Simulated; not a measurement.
# Te2P3: one candidate structure, part 2 of 3

Aim: relax Te2P3 from this start, tetradymite type (R-3m, No. 166), and see where it ends.

DFT PBE, scalar-relativistic, plane waves, PAW.

## Step 3: Coarse relaxation

File input.yaml:

```yaml
crystal:
  lattice:
    - [1.9504870796, 1.1261142404, 9.0414970094]
    - [-1.9504870796, 1.1261142404, 9.0414970094]
    - [0.0, -2.2522284809, 9.0414970094]
  atoms:
    - { symbol: Te, position: [0.4, 0.4, 0.4] }
    - { symbol: Te, position: [0.6, 0.6, 0.6] }
    - { symbol: P, position: [0.0, 0.0, 0.0] }
    - { symbol: P, position: [0.2095, 0.2095, 0.2095] }
    - { symbol: P, position: [0.7905, 0.7905, 0.7905] }
basis:
  ecutwfc: 420
kpoints:
  mp_grid: { grid: [6, 6, 6] }
hamiltonian:
  xc: pbe
scf:
  occupations: { method: gaussian, width: 0.1 }
  lower_state_search: "off"
output:
  forces: true
  stress: true
  eigenvalues: true
relax:
  adjacent_minimum: "off"
  f_tol: 0.04
  max_steps: 70
  cell: { stress_tol: 0.4 }
```

On the command line:

```bash
$ dft run input.yaml --threads 1 --pin off --max-ram 2560MiB --backend cpu --events-out ev --progress --plain --runs-dir out
```

Output:

```text
Warning: RAYON_NUM_THREADS=1 ignored (pool sized by the plan → 1); use --threads N
basis.fft_grid_basis auto: the FFT boxes are laid along the combinations [[1, 0, -1], [0, 1, -1], [0, 0, 1]] of the cell's own vectors, 3.901, 3.901 and 9.318 Å long. The dense box has 27×27×64 points. Along the cell's own vectors, as sized, it would have 64×64×64, 5.62 times as many. Of the 12 symmetry operations that the crystal satisfies within crystal.symmetry.tolerance (time reversal apart; of a slab, those that keep its plane) the dense box along the cell's own vectors carries 12, and the one as laid loses 8 of those. basis.fft_grid_basis: typed keeps the cell's own vectors: state it where this run's energies or levels are differenced outside the engine with another run's, or held beside a run that keeps those vectors.
Engine: dft, aarch64-unknown-linux-gnu
Pseudopotentials: kind: paw
Pseudopotential: Te, paw, valence charge 16, recommended cutoff 420 eV (normal), Te.paw
Pseudopotential: P, paw, valence charge 5, recommended cutoff 420 eV (normal), P.paw
Functional definition: PBE
  parameter kappa = 0.804
  parameter beta = 0.06672455060314922
  exchange = pbe_x(kappa = kappa, mu = beta*pi^2/3)
  correlation = pbe_c(beta = beta)
Crystal: 5 atoms, lattice volume = 119.156 Å³
Basis set: ecut = 420 eV, 2329 PW (Γ), FFT grids on a1−a3, a2−a3, a3, exchange–correlation on 54×54×128 points (8 copies of the dense FFT grid, shifted against one another)
Bands: 29, of which v1, the nominal top of the filled ones, is band 24 counted from 1 (23 counted from 0)
Symmetry: 12 space group operations
Space group: R-3m (ITA 166), of the structure as read, at distance tolerance 4.9e-5 Å
k-points: 32 of 216
Non-local potential: Te, projectors of the file, l = 0: 2, l = 1: 2, l = 2: 2, l = 3: 2
Non-local potential: P, projectors of the file, l = 0: 2, l = 1: 2, l = 2: 2
PAW form: soft (Blöchl's): semilocal exchange-correlation on the pseudo side does not see the compensation charge
PAW one-centre angular grid: Te, 590 points (default); XC on 64 Gauss nodes
PAW one-centre angular grid: P, 110 points (default); XC on 64 Gauss nodes
Initial density: superposition of atomic densities (neutral atoms: chi_scale 0, normalization atom), corrected by the library's trained network
Initial wavefunctions: pseudopotential atomic-orbital guess
Functional: x = pbe(κ = 0.804, μ = 0.2195149727645171), c = pbe(β = 0.06672455060314922)
SCF iter   1: F=—  HF=-16224.654119 eV  |F-HF|=—  |Δ(HF+E_count)|=         —  Δρ=2.60e-3  dr2=3.72e-2  ethr=1.77e-3  ⟨swp⟩=7.9  Hψ=4558  notcnv=0
preconditioner: auto → Kerker (q_TF=auto, 2.336 Å⁻¹)  [metal: Δε(μ)=0.036 eV  Ē_g=7.936 eV  σ=0.100 eV  W_gap=0.19  n_scr=30 (ndim 8)  ℏωp=17.7 eV  f_vac=0.001  D(μ)=2.68/eV (n_scr^D=16)]
SCF iter   2: F=—  HF=-16224.648286 eV  |F-HF|=—  |Δ(HF+E_count)|=   5.83e-3  Δρ=1.36e-3  dr2=8.88e-3  ethr=7.92e-5  ⟨swp⟩=2.0  Hψ=1496  notcnv=0  defer=1
SCF iter   3: F=—  HF=-16224.647591 eV  |F-HF|=—  |Δ(HF+E_count)|=   6.95e-4  Δρ=3.93e-4  dr2=9.31e-4  ethr=1.89e-5  ⟨swp⟩=2.0  Hψ=1034  notcnv=0  defer=1
SCF iter   4: F=—  HF=-16224.647549 eV  |F-HF|=—  |Δ(HF+E_count)|=   4.18e-5  Δρ=1.71e-4  dr2=1.38e-4  ethr=1.98e-6  ⟨swp⟩=2.2  Hψ=1240  notcnv=0  defer=1
SCF iter   5: F=—  HF=-16224.647560 eV  |F-HF|=—  |Δ(HF+E_count)|=   1.12e-5  Δρ=6.60e-5  dr2=1.55e-5  ethr=2.94e-7  ⟨swp⟩=2.1  Hψ=1171  notcnv=0  defer=1
SCF iter   6: F=—  HF=-16224.647559 eV  |F-HF|=—  |Δ(HF+E_count)|=   1.63e-6  Δρ=1.99e-5  dr2=2.34e-6  ethr=3.29e-8  ⟨swp⟩=2.1  Hψ=1241  notcnv=0  defer=1
SCF iter   7: F=—  HF=-16224.647559 eV  |F-HF|=—  |Δ(HF+E_count)|=   4.55e-7  Δρ=7.20e-6  dr2=1.42e-7  ethr=4.98e-9  ⟨swp⟩=2.0  Hψ=1183  notcnv=0  defer=1
SCF iter   8: F=-16224.647559 eV  HF=-16224.647559 eV  |F-HF|=1.57e-9  |Δ(HF+E_count)|=   8.55e-8  Δρ=2.31e-6  dr2=1.19e-8  ethr=2.13e-10  ⟨swp⟩=10.7  Hψ=4388  notcnv=0
SCF 1 converged in 8 iterations: F = -16224.647559 eV  dr2 = 1.19e-8
relax step   1: F+E_penalty+E_count = -16224.64755913 eV  Δ(F+E_penalty+E_count) = +0.000e0 eV  max|allowed force component| = 5.760e-1 eV/Å  Δτ_max = 0.0000 Å  P = -2.481 GPa  Ω = 119.156 Å³  (8 SCF iters, dr2 threshold 1.00e-7 eV, accepted)
Crystal: 5 atoms, lattice volume = 110.183 Å³
Basis set: ecut = 420 eV, 2159 PW (Γ), FFT grids on a1−a3, a2−a3, a3, exchange–correlation on 54×54×128 points (8 copies of the dense FFT grid, shifted against one another)
Initial density: handed on by an earlier stage of this run
Initial wavefunctions: those handed on with the density
iter 1 solved again at ethr=1.27e-4 eV; its pass at ethr=3.10e-3 eV (dr2=5.97e-2 eV) is discarded
SCF iter   1: F=—  HF=-16225.096489 eV  |F-HF|=—  |Δ(HF+E_count)|=         —  Δρ=6.36e-3  dr2=6.15e-2  ethr=1.27e-4  ⟨swp⟩=2.0  Hψ=5816  notcnv=0
preconditioner: auto → Kerker (q_TF=auto, 2.367 Å⁻¹)  [metal: Δε(μ)=0.042 eV  Ē_g=8.259 eV  σ=0.100 eV  W_gap=0.23  n_scr=30 (ndim 8)  ℏωp=18.4 eV  f_vac=0.000  D(μ)=1.24/eV (n_scr^D=2)]
SCF iter   2: F=—  HF=-16225.093326 eV  |F-HF|=—  |Δ(HF+E_count)|=   3.16e-3  Δρ=3.75e-3  dr2=1.97e-2  ethr=1.27e-4  ⟨swp⟩=1.1  Hψ=938  notcnv=0
SCF iter   3: F=—  HF=-16225.092659 eV  |F-HF|=—  |Δ(HF+E_count)|=   6.68e-4  Δρ=6.06e-4  dr2=1.03e-3  ethr=4.20e-5  ⟨swp⟩=1.9  Hψ=1007  notcnv=0
SCF iter   4: F=—  HF=-16225.092635 eV  |F-HF|=—  |Δ(HF+E_count)|=   2.32e-5  Δρ=1.77e-4  dr2=8.75e-5  ethr=2.20e-6  ⟨swp⟩=2.4  Hψ=1300  notcnv=0
SCF iter   5: F=—  HF=-16225.092644 eV  |F-HF|=—  |Δ(HF+E_count)|=   8.45e-6  Δρ=6.30e-5  dr2=9.05e-6  ethr=1.86e-7  ⟨swp⟩=2.9  Hψ=1756  notcnv=0
SCF iter   6: F=—  HF=-16225.092644 eV  |F-HF|=—  |Δ(HF+E_count)|=   5.14e-7  Δρ=2.00e-5  dr2=2.50e-6  ethr=1.92e-8  ⟨swp⟩=2.0  Hψ=1682  notcnv=0
SCF iter   7: F=-16225.092645 eV  HF=-16225.092645 eV  |F-HF|=3.74e-8  |Δ(HF+E_count)|=   1.68e-7  Δρ=7.43e-6  dr2=1.05e-7  ethr=1.06e-9  ⟨swp⟩=5.7  Hψ=4320  notcnv=0
SCF 2 converged in 7 iterations: F = -16225.092645 eV  dr2 = 1.05e-7
relax step   2: F+E_penalty+E_count = -16225.09264464 eV  Δ(F+E_penalty+E_count) = -4.451e-1 eV  max|allowed force component| = 1.024e0 eV/Å  Δτ_max = 0.1976 Å  P = -0.180 GPa  Ω = 110.183 Å³  energy of the carried Pulay correction = +1.478e-3 eV  (7 SCF iters, dr2 threshold 5.00e-7 eV, accepted)
Crystal: 5 atoms, lattice volume = 108.707 Å³
Basis set: ecut = 420 eV, 2163 PW (Γ), FFT grids on a1−a3, a2−a3, a3, exchange–correlation on 54×54×128 points (8 copies of the dense FFT grid, shifted against one another)
iter 1 solved again at ethr=1.93e-4 eV; its pass at ethr=3.10e-3 eV (dr2=9.07e-2 eV) is discarded
SCF iter   1: F=—  HF=-16225.536378 eV  |F-HF|=—  |Δ(HF+E_count)|=         —  Δρ=8.44e-3  dr2=9.27e-2  ethr=1.93e-4  ⟨swp⟩=2.0  Hψ=5717  notcnv=0
preconditioner: auto → Kerker (q_TF=auto, 2.372 Å⁻¹)  [metal: Δε(μ)=0.056 eV  Ē_g=8.315 eV  σ=0.100 eV  W_gap=0.30  n_scr=30 (ndim 8)  ℏωp=18.5 eV  f_vac=0.000  D(μ)=1.65/eV (n_scr^D=4)]
SCF iter   2: F=—  HF=-16225.522707 eV  |F-HF|=—  |Δ(HF+E_count)|=   1.37e-2  Δρ=4.52e-3  dr2=2.15e-2  ethr=1.93e-4  ⟨swp⟩=1.5  Hψ=977  notcnv=0
SCF iter   3: F=—  HF=-16225.520330 eV  |F-HF|=—  |Δ(HF+E_count)|=   2.38e-3  Δρ=1.07e-3  dr2=1.45e-3  ethr=4.58e-5  ⟨swp⟩=2.2  Hψ=1175  notcnv=0
SCF iter   4: F=—  HF=-16225.520403 eV  |F-HF|=—  |Δ(HF+E_count)|=   7.30e-5  Δρ=2.06e-4  dr2=1.47e-4  ethr=3.08e-6  ⟨swp⟩=2.5  Hψ=1542  notcnv=0
SCF iter   5: F=—  HF=-16225.520402 eV  |F-HF|=—  |Δ(HF+E_count)|=   7.78e-7  Δρ=8.75e-5  dr2=3.89e-5  ethr=3.12e-7  ⟨swp⟩=2.5  Hψ=1715  notcnv=0
SCF iter   6: F=—  HF=-16225.520404 eV  |F-HF|=—  |Δ(HF+E_count)|=   1.57e-6  Δρ=3.32e-5  dr2=2.76e-6  ethr=8.28e-8  ⟨swp⟩=2.2  Hψ=1116  notcnv=0
SCF iter   7: F=-16225.520404 eV  HF=-16225.520404 eV  |F-HF|=7.08e-8  |Δ(HF+E_count)|=   6.76e-8  Δρ=8.09e-6  dr2=1.73e-7  ethr=1.06e-9  ⟨swp⟩=8.4  Hψ=4381  notcnv=0
SCF 3 converged in 7 iterations: F = -16225.520404 eV  dr2 = 1.73e-7
relax step   3: F+E_penalty+E_count = -16225.52040359 eV  Δ(F+E_penalty+E_count) = -4.278e-1 eV  max|allowed force component| = 8.211e-1 eV/Å  Δτ_max = 0.1989 Å  P = -0.914 GPa  Ω = 108.707 Å³  energy of the carried Pulay correction = +1.733e-3 eV  (7 SCF iters, dr2 threshold 5.00e-7 eV, accepted)
[... from here on, the SCF cycles and remarks between the steps are left out ...]
relax step   4: F+E_penalty+E_count = -16225.63732373 eV  Δ(F+E_penalty+E_count) = -1.169e-1 eV  max|allowed force component| = 3.577e-1 eV/Å  Δτ_max = 0.1941 Å  P = +1.588 GPa  Ω = 105.555 Å³  energy of the carried Pulay correction = +2.287e-3 eV  (7 SCF iters, dr2 threshold 5.00e-7 eV, accepted)
relax step   5: F+E_penalty+E_count = -16225.69074309 eV  Δ(F+E_penalty+E_count) = -5.342e-2 eV  max|allowed force component| = 8.819e-2 eV/Å  Δτ_max = 0.0495 Å  P = -0.673 GPa  Ω = 108.777 Å³  energy of the carried Pulay correction = +1.720e-3 eV  (6 SCF iters, dr2 threshold 5.00e-7 eV, accepted)
relax step   6: F+E_penalty+E_count = -16225.72083199 eV  Δ(F+E_penalty+E_count) = -3.009e-2 eV  max|allowed force component| = 1.547e-1 eV/Å  Δτ_max = 0.0119 Å  P = -0.621 GPa  Ω = 108.615 Å³  energy of the carried Pulay correction = +1.748e-3 eV  (6 SCF iters, dr2 threshold 5.00e-7 eV, accepted)
relax step   7: F+E_penalty+E_count = -16225.77854732 eV  Δ(F+E_penalty+E_count) = -5.772e-2 eV  max|allowed force component| = 1.299e-1 eV/Å  Δτ_max = 0.0791 Å  P = +0.706 GPa  Ω = 107.530 Å³  energy of the carried Pulay correction = +1.938e-3 eV  (7 SCF iters, dr2 threshold 5.00e-7 eV, accepted)
relax step   8: F+E_penalty+E_count = -16225.82264830 eV  Δ(F+E_penalty+E_count) = -4.410e-2 eV  max|allowed force component| = 2.661e-1 eV/Å  Δτ_max = 0.0637 Å  P = +1.026 GPa  Ω = 109.013 Å³  energy of the carried Pulay correction = +1.680e-3 eV  (6 SCF iters, dr2 threshold 5.00e-7 eV, accepted)
relax step   9: F+E_penalty+E_count = -16225.88384420 eV  Δ(F+E_penalty+E_count) = -6.120e-2 eV  max|allowed force component| = 1.983e-1 eV/Å  Δτ_max = 0.0728 Å  P = +1.199 GPa  Ω = 110.745 Å³  energy of the carried Pulay correction = +1.382e-3 eV  (7 SCF iters, dr2 threshold 5.00e-7 eV, accepted)
relax step  10: F+E_penalty+E_count = -16225.93984783 eV  Δ(F+E_penalty+E_count) = -5.600e-2 eV  max|allowed force component| = 3.552e-1 eV/Å  Δτ_max = 0.0771 Å  P = +1.411 GPa  Ω = 114.215 Å³  energy of the carried Pulay correction = +7.999e-4 eV  (6 SCF iters, dr2 threshold 5.00e-7 eV, accepted)
relax step  11: F+E_penalty+E_count = -16225.97679603 eV  Δ(F+E_penalty+E_count) = -3.695e-2 eV  max|allowed force component| = 2.000e-1 eV/Å  Δτ_max = 0.0349 Å  P = -0.492 GPa  Ω = 118.515 Å³  energy of the carried Pulay correction = +1.019e-4 eV  (6 SCF iters, dr2 threshold 5.00e-7 eV, accepted)
relax step  12: F+E_penalty+E_count = -16225.93263694 eV  Δ(F+E_penalty+E_count) = +4.416e-2 eV  max|allowed force component| = 4.779e-1 eV/Å  Δτ_max = 0.1149 Å  P = +2.250 GPa  Ω = 118.318 Å³  energy of the carried Pulay correction = +1.333e-4 eV  (7 SCF iters, dr2 threshold 5.00e-7 eV, rejected (line search))
relax step  13: F+E_penalty+E_count = -16225.98812087 eV  Δ(F+E_penalty+E_count) = -1.132e-2 eV  max|allowed force component| = 1.505e-1 eV/Å  Δτ_max = 0.0608 Å  P = -0.250 GPa  Ω = 121.409 Å³  energy of the carried Pulay correction = -3.538e-4 eV  (9 SCF iters, accepted)
relax step  14: F+E_penalty+E_count = -16225.99406378 eV  Δ(F+E_penalty+E_count) = -5.943e-3 eV  max|allowed force component| = 2.511e-3 eV/Å  Δτ_max = 0.0059 Å  P = +0.018 GPa  Ω = 120.769 Å³  energy of the carried Pulay correction = -2.539e-4 eV  (6 SCF iters, dr2 threshold 5.00e-7 eV, accepted)
relax step  15: F+E_penalty+E_count = -16226.03210772 eV  Δ(F+E_penalty+E_count) = -3.804e-2 eV  max|allowed force component| = 1.851e-3 eV/Å  Δτ_max = 0.0000 Å  P = +0.475 GPa  Ω = 120.769 Å³  stress off target by 1.21e0 GPa  SCF on the basis re-selected at this cell (its energy is not comparable with the rows above)  (6 SCF iters)
relax step  16: F+E_penalty+E_count = -16226.05424303 eV  Δ(F+E_penalty+E_count) = -2.214e-2 eV  max|allowed force component| = 4.189e-2 eV/Å  Δτ_max = 0.0468 Å  P = +0.400 GPa  Ω = 123.888 Å³  energy of the carried Pulay correction = -5.293e-4 eV  (5 SCF iters, dr2 threshold 5.00e-7 eV, accepted)
relax step  17: F+E_penalty+E_count = -16226.06740317 eV  Δ(F+E_penalty+E_count) = -1.316e-2 eV  max|allowed force component| = 3.220e-2 eV/Å  Δτ_max = 0.0493 Å  P = +0.262 GPa  Ω = 127.820 Å³  energy of the carried Pulay correction = -1.401e-3 eV  (5 SCF iters, dr2 threshold 5.00e-7 eV, accepted)
relax step  18: F+E_penalty+E_count = -16226.06851320 eV  Δ(F+E_penalty+E_count) = -1.110e-3 eV  max|allowed force component| = 8.561e-3 eV/Å  Δτ_max = 0.0155 Å  P = +0.012 GPa  Ω = 129.739 Å³  energy of the carried Pulay correction = -1.924e-3 eV  (7 SCF iters, accepted)
Basis set: ecut = 420 eV, 2487 PW (Γ), FFT grids on a1−a3, a2−a3, a3, exchange–correlation on 48×48×162 points (8 copies of the dense FFT grid, shifted against one another)
iter 1 solved again at ethr=5.50e-7 eV; its pass at ethr=3.10e-3 eV (dr2=2.58e-4 eV) is discarded
SCF iter   1: F=—  HF=-16226.070199 eV  |F-HF|=—  |Δ(HF+E_count)|=         —  Δρ=2.63e-4  dr2=3.23e-6  ethr=5.50e-7  ⟨swp⟩=4.1  Hψ=7199  notcnv=0
preconditioner: auto → LDOS  [metal: Δε(μ)=0.028 eV  Ē_g=8.227 eV  σ=0.100 eV  W_gap=0.16  n_scr=32 (ndim 8)  ℏωp=16.9 eV  f_vac=0.019  D(μ)=2.67/eV (n_scr^D=6)  β→1.0]
SCF iter   2: F=—  HF=-16226.071540 eV  |F-HF|=—  |Δ(HF+E_count)|=   1.34e-3  Δρ=1.50e-5  dr2=3.66e-7  ethr=6.88e-9  ⟨swp⟩=2.8  Hψ=1823  notcnv=0
SCF iter   3: F=—  HF=-16226.071540 eV  |F-HF|=—  |Δ(HF+E_count)|=   1.18e-7  Δρ=7.77e-6  dr2=2.05e-7  ethr=7.78e-10  ⟨swp⟩=2.6  Hψ=1750  notcnv=0
SCF iter   4: F=—  HF=-16226.071540 eV  |F-HF|=—  |Δ(HF+E_count)|=   4.58e-8  Δρ=2.30e-6  dr2=1.66e-8  ethr=4.36e-10  ⟨swp⟩=2.9  Hψ=1764  notcnv=0
SCF iter   5: F=-16226.071540 eV  HF=-16226.071540 eV  |F-HF|=4.06e-10  |Δ(HF+E_count)|=   4.14e-9  Δρ=5.31e-7  dr2=7.46e-10  ethr=6.81e-12  ⟨swp⟩=7.7  Hψ=4285  notcnv=0
SCF 19 converged in 5 iterations: F = -16226.071540 eV  dr2 = 7.46e-10
relax step  19: F+E_penalty+E_count = -16226.07154029 eV  Δ(F+E_penalty+E_count) = -3.027e-3 eV  max|allowed force component| = 8.316e-3 eV/Å  Δτ_max = 0.0000 Å  P = +0.022 GPa  Ω = 129.739 Å³  stress off target by 1.16e-1 GPa  SCF on the basis re-selected at this cell (its energy is not comparable with the rows above)  (5 SCF iters)
basis re-selected at this cell: Δ(F+E_penalty+E_count) = -3.027e-3 eV, ΔP = +0.010 GPa vs the last step (what re-selecting the basis moved, of the pressure what is left beyond the Pulay correction that the steps carried, after the strain that the cell walked since its last selection, with what the two solves' SCF thresholds leave and, on support functions, any second-order correction that the steps lacked; it is no measure of the basis error at this ecutwfc). The dense FFT grid was sized anew with the basis: this SCF ran on 24×24×81 points, the steps before it on 24×24×75, so part of this shift can come from that change (see relax.cell in the input reference). This SCF's stress stands 1.16e-1 GPa from its target on what of the cell is left free (relax.cell.stress_tol is 4.00e-1 GPa) and its largest allowed force component is 8.32e-3 eV/Å (relax.f_tol is 4.00e-2 eV/Å): within both
SCF converged after 5 iterations
Free energy (F): -16226.071540 eV
Harris-Foulkes:  -16226.071540 eV  (|F-HF|=4.06e-10)
Internal energy: -16226.058196 eV  (E = F + TS)
E sigma→0 (E₀):  -16226.064868 eV
Entropy (-TS):   -0.013344 eV (-2.669 meV/atom)
Fermi energy:    8.128610 eV
--- Per-component energies (eV) ---
  E_band       = -545.545003
  E_kinetic    = 566.911632
  E_local      = -4674.435586  (includes V_loc(G=0)·N_el)
  E_nonlocal   = -519.540518
  E_hartree    = 2625.453795
  E_xc         = -430.615566
  E_vxc        = -387.424095  (∫ρ·V_xc dr)
  E_paw        = -11032.215124  (= ΣΔE_a)
  E_vpaw       = -781.965517  (= ΣTr[D̂ρ^β])
  E_aug_tail   = -0.000354  (compensation charges beyond the density's cutoff)
  E_ewald      = -2761.616477
  E_smearing   = -0.013344  (= −TS)
  E_closure    = -0.000000  (closes the sum)
  Σ components = -16226.071540   (vs F -16226.071540, Δ=0.00e0)
--- Forces (eV/Å), atoms counted from 1 ---
  atom   1  Te    -0.00000000    -0.00000000     0.00025913
  atom   2  Te     0.00000000     0.00000000    -0.00025913
  atom   3  P      0.00000000     0.00000000    -0.00000000
  atom   4  P      0.00000000    -0.00000000     0.00831578
  atom   5  P     -0.00000000     0.00000000    -0.00831578
  max |Σ_I F_I| component: 0.00e0 eV/Å
--- Stress (GPa, compression-positive) ---
       -0.024574       0.000000      -0.000000
        0.000000      -0.024574      -0.000000
       -0.000000      -0.000000       0.116024
  P = ⅓ Tr σ = 0.0223 GPa (0.223 kbar)
--- Band table (eV; the first three rows and the last of 32) ---
  k-point 0: bands = ["-29.5325", "-29.5325", "-29.5323", "-29.5323", "-29.5148", "-29.5133", "-29.5096", "-29.5096", "-29.5087", "-29.5087", "-7.2506", "-6.5161", "-5.1051", "-0.9299", "0.6962", "4.0872", "5.6486", "5.6486", "6.3328", "6.4950", "6.4950", "8.3264", "8.3636", "8.3636", "8.5530", "9.6785", "9.6785", "10.3550", "10.3550"]
  k-point 1: bands = ["-29.5328", "-29.5326", "-29.5279", "-29.5277", "-29.5121", "-29.5119", "-29.5105", "-29.5102", "-29.5102", "-29.5090", "-6.8532", "-6.1528", "-4.7538", "-0.8170", "0.6760", "3.6255", "4.0798", "4.4104", "5.0780", "5.7118", "6.1957", "6.8431", "8.2128", "8.3446", "8.8022", "9.9937", "10.4699", "10.5099", "10.7560"]
  k-point 2: bands = ["-29.5341", "-29.5337", "-29.5186", "-29.5184", "-29.5155", "-29.5142", "-29.5113", "-29.5098", "-29.5059", "-29.5048", "-5.7065", "-5.1183", "-3.8729", "-1.2554", "-0.6104", "2.0472", "3.0719", "3.3022", "4.3019", "4.7658", "5.4009", "6.2380", "6.5895", "7.4612", "8.1675", "9.6095", "10.2630", "10.6106", "11.1633"]
  k-point 31: bands = ["-29.5325", "-29.5325", "-29.5323", "-29.5323", "-29.5148", "-29.5133", "-29.5096", "-29.5096", "-29.5087", "-29.5087", "-7.2489", "-6.5214", "-5.0971", "-0.9942", "0.8509", "3.7528", "5.6486", "5.6486", "6.4951", "6.4951", "7.1466", "7.7022", "8.3616", "8.3616", "8.5257", "9.6903", "9.6903", "10.3427", "10.3427"]
--- Relaxed structure (17 steps of the walk, 16 accepted, 2 SCFs on fresh bases) ---
  F+E_penalty+E_count = -16226.07154029 eV   max|allowed force component| = 8.316e-3 eV/Å   (the final SCF, on the basis selected at the relaxed cell)
  cell:  # Å, volume = 129.7392 Å³
    - [1.773311703693831, 1.0238219894627918, 11.909964453862196]
    - [-1.773311703693831, 1.0238219894627918, 11.909964453862196]
    - [-9.363744848844478e-33, -2.0476439789914487, 11.909964453856535]
  atoms:
    - { symbol: Te, position: [0.3828701794328195, 0.3828701794328195, 0.38287017943281937] }
    - { symbol: Te, position: [0.6171298205671807, 0.6171298205671807, 0.6171298205671807] }
    - { symbol: P, position: [-7.738450847799437e-19, -7.738450847799454e-19, -7.738450847787361e-19] }
    - { symbol: P, position: [0.18286508804958204, 0.18286508804958204, 0.18286508804958193] }
    - { symbol: P, position: [0.8171349119504181, 0.8171349119504181, 0.8171349119504181] }
```

It took 2.6 min on 1 thread of Arm Neoverse V1, shared host; peak memory 0.41 GiB.

The steps of the relaxation:

| step | E - E(step 1) (eV/cell) | largest force component (eV/Å) | pressure (GPa) | volume (Å³) |
| --- | --- | --- | --- | --- |
| 1 | 0.0000 | 0.5760 | -2.48 | 119.16 |
| 2 | -0.4451 | 1.0237 | -0.18 | 110.18 |
| 3 | -0.8728 | 0.8211 | -0.91 | 108.71 |
| 4 | -0.9898 | 0.3577 | 1.59 | 105.55 |
| 5 | -1.0432 | 0.0882 | -0.67 | 108.78 |
| 6 | -1.0733 | 0.1547 | -0.62 | 108.62 |
| 7 | -1.1310 | 0.1299 | 0.71 | 107.53 |
| 8 | -1.1751 | 0.2661 | 1.03 | 109.01 |
| 9 | -1.2363 | 0.1983 | 1.20 | 110.74 |
| 10 | -1.2923 | 0.3552 | 1.41 | 114.22 |
| 11 | -1.3292 | 0.2000 | -0.49 | 118.51 |
| 12 | -1.2851 | 0.4779 | 2.25 | 118.32 |
| 13 | -1.3406 | 0.1505 | -0.25 | 121.41 |
| 14 | -1.3465 | 0.0025 | 0.02 | 120.77 |
| 15 | -1.3845 | 0.0019 | 0.48 | 120.77 |
| 16 | -1.4067 | 0.0419 | 0.40 | 123.89 |
| 17 | -1.4198 | 0.0322 | 0.26 | 127.82 |
| 18 | -1.4210 | 0.0086 | 0.01 | 129.74 |
| 19 | -1.4240 | 0.0083 | 0.02 | 129.74 |

Step 1 is the start. Steps 15, 19 each repeat the geometry before them on a plane-wave basis chosen anew, so the energy can jump there without any move. Step 12 was tried and not accepted.

Lengths and angles in the start's conventional setting:

|  | before | after | change |
| --- | --- | --- | --- |
| a (Å) | 3.901 | 3.547 | -9.1 % |
| b (Å) | 3.901 | 3.547 | -9.1 % |
| c (Å) | 27.124 | 35.730 | +31.7 % |
| volume (Å³/atom) | 23.83 | 25.95 | +8.9 % |
| shortest distance (Å) | 2.734 | 2.352 | -14.0 % |
| space group (0.01 Å) | R-3m | R-3m | same |

The end holds layers, chains or molecules that no bond joins, and this functional has no dispersion term, so the space between them comes out too large.

The run keeps the 12 symmetry operations of the start, so it could not have lowered the symmetry.

(Part 2 of 3 ends here.)
